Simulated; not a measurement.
Task: band-curvature effective masses by finite differences of ZrBrN, space group Pmmn, with the program's Python interface. Give the script and its output. Level of theory (first run): PBEsol, PAW, cutoff 653 eV, 5×4×2 k-points, fixed occupations.

Input file `zrbrn.extxyz`:
```text
6
Lattice="3.581 0.0 0.0 0.0 4.116 0.0 0.0 0.0 8.701" Properties=species:S:1:pos:R:3 pbc="T T T"
Zr    0.00000000    2.05800000    0.82659500
Zr    1.79050000    0.00000000    7.87440500
Br    1.79050000    2.05800000    3.04535000
Br    0.00000000    0.00000000    5.65565000
N     1.79050000    2.05800000    8.39646500
N     0.00000000    0.00000000    0.30453500
```

`mass.py`:
```python
'''Band curvature masses of ZrBrN.'''

import warnings

import dft as az
import numpy as np

warnings.simplefilter('ignore', az.DeckWarning)

system = az.Crystal.from_extxyz('zrbrn.extxyz')

calculation = (
    system.calculation()
    .functional('pbesol')
    .pseudopotentials('paw')
    .basis(24 * az.Ha, density_ratio=8)
    .kpoints(5, 4, 2)
    .mixing('anderson', preconditioner='kerker_dos')
    .scf(algorithm='direct_min')
    .occupations('fixed')
)
# step 1: where the edges lie on the mesh
out = calculation.band_table().run(threads=1)
data = out.report
levels = np.array(data['eigenvalues_ev'])
filled = round(data['n_electrons'] / 2)
edges = {'top filled band': (filled - 1, levels[:, filled - 1].argmax()), 'lowest empty band': (filled, levels[:, filled].argmin())}
gap = levels[:, filled].min() - levels[:, filled - 1].max()
print(f'gap on the mesh {gap:.3f} eV')
if gap <= 0.05:
    print('no gap: band-edge masses have no meaning here')
    edges = {}
reciprocal = 2 * np.pi * np.linalg.inv(out.lattice.cell_ang).T
step = 0.04  # 1/A

# second differences give the curvature tensor; masses are hbar^2/m_e = 7.61996 eV A^2 over its eigenvalues
pairs = [(0, 1), (0, 2), (1, 2)]
moves = [sign * axis for axis in np.eye(3) for sign in (-1, 1)]
moves += [s1 * np.eye(3)[i] + s2 * np.eye(3)[j] for i, j in pairs for s1 in (1, -1) for s2 in (1, -1)]
for name, (band, index) in edges.items():
    together = int(np.sum(np.abs(levels[index] - levels[index, band]) < 2e-3))
    print(name, 'at k =', np.round(data['kpoints_frac'][index], 4), f'E = {levels[index, band]:.4f} eV, degeneracy {together}')
    centre = np.array(data['kpoints_frac'][index]) @ reciprocal
    points = [centre] + [centre + step * move for move in moves]
    table = calculation.band_structure(points, intervals=1, cartesian=True).run(threads=1).band_structure().channels[0].eigenvalues_ev
    if together > 1:
        level = np.flatnonzero(np.abs(levels[index] - levels[index, band]) < 2e-3)
        along = (table[1, level] + table[2, level] - 2 * table[0, level]) / step ** 2
        print('  degenerate level, no single mass tensor; masses of its branches along x:', np.round(7.61996 / along, 3), 'm_e')
        continue
    e = table[:, band]
    hessian = np.diag((e[1:7:2] + e[2:7:2] - 2 * e[0]) / step ** 2)
    for (i, j), (pp, pm, mp, mm) in zip(pairs, e[7:].reshape(3, 4)):
        hessian[i, j] = hessian[j, i] = (pp - pm - mp + mm) / (4 * step ** 2)
    curvatures, axes = np.linalg.eigh(hessian)
    slope = (e[2:7:2] - e[1:7:2]) / (2 * step)
    print('  slope (eV A):', np.round(slope, 3) + 0.0, '' if np.abs(slope).max() < 0.05 else '- no extremum here, so these are local curvatures and no band-edge masses')
    for curvature, axis in zip(curvatures, axes.T):
        print(f'  principal mass {7.61996 / curvature:8.3f} m_e along', np.round(axis, 2) + 0.0)
```

```console
$ python mass.py
gap on the mesh 1.538 eV
top filled band at k = [0. 0. 0.] E = 6.0901 eV, degeneracy 1
  slope (eV A): [0. 0. 0.]
  principal mass   -0.351 m_e along [-1.  0.  0.]
  principal mass   -0.490 m_e along [ 0. -1.  0.]
  principal mass   -2.925 m_e along [0. 0. 1.]
lowest empty band at k = [0. 0. 0.] E = 7.6279 eV, degeneracy 1
  slope (eV A): [0. 0. 0.]
  principal mass 2344.683 m_e along [0. 0. 1.]
  principal mass    0.288 m_e along [ 0. -1.  0.]
  principal mass    0.250 m_e along [-1.  0.  0.]
```

Reading the output:
- These settings explore the input space; cutoff and mesh may be short of convergence.
- The run is spin-unpolarised.
- Along an axis with an odd division the mesh misses the point at one half; a gap read on a finite mesh is an upper bound on this functional's gap.
- Semilocal gaps usually lie well under measured ones.
- The computed bands are complete only to about 4.2 eV above the Fermi level.
- The structure is a deposited one; some such entries were measured under pressure or heat, so a shift against it needn't be the functional's error alone.
- Gaps and levels are Kohn-Sham values on a finite set of k-points, without spin-orbit coupling.
- The masses are finite-difference curvatures at extrema found on a coarse mesh, which needn't be the true band edges; a step that is long against the gap makes them too heavy. Negative values are curvatures of valence bands (the hole mass is their size). Spin-orbit coupling is left out, and light masses scale with the Kohn-Sham gap.
- Run time: 110 s on 1 thread of Arm Neoverse V1 (shared host), peak memory 0.76 GiB.

(Lines on the test bed's own set-up are left out of the output.)
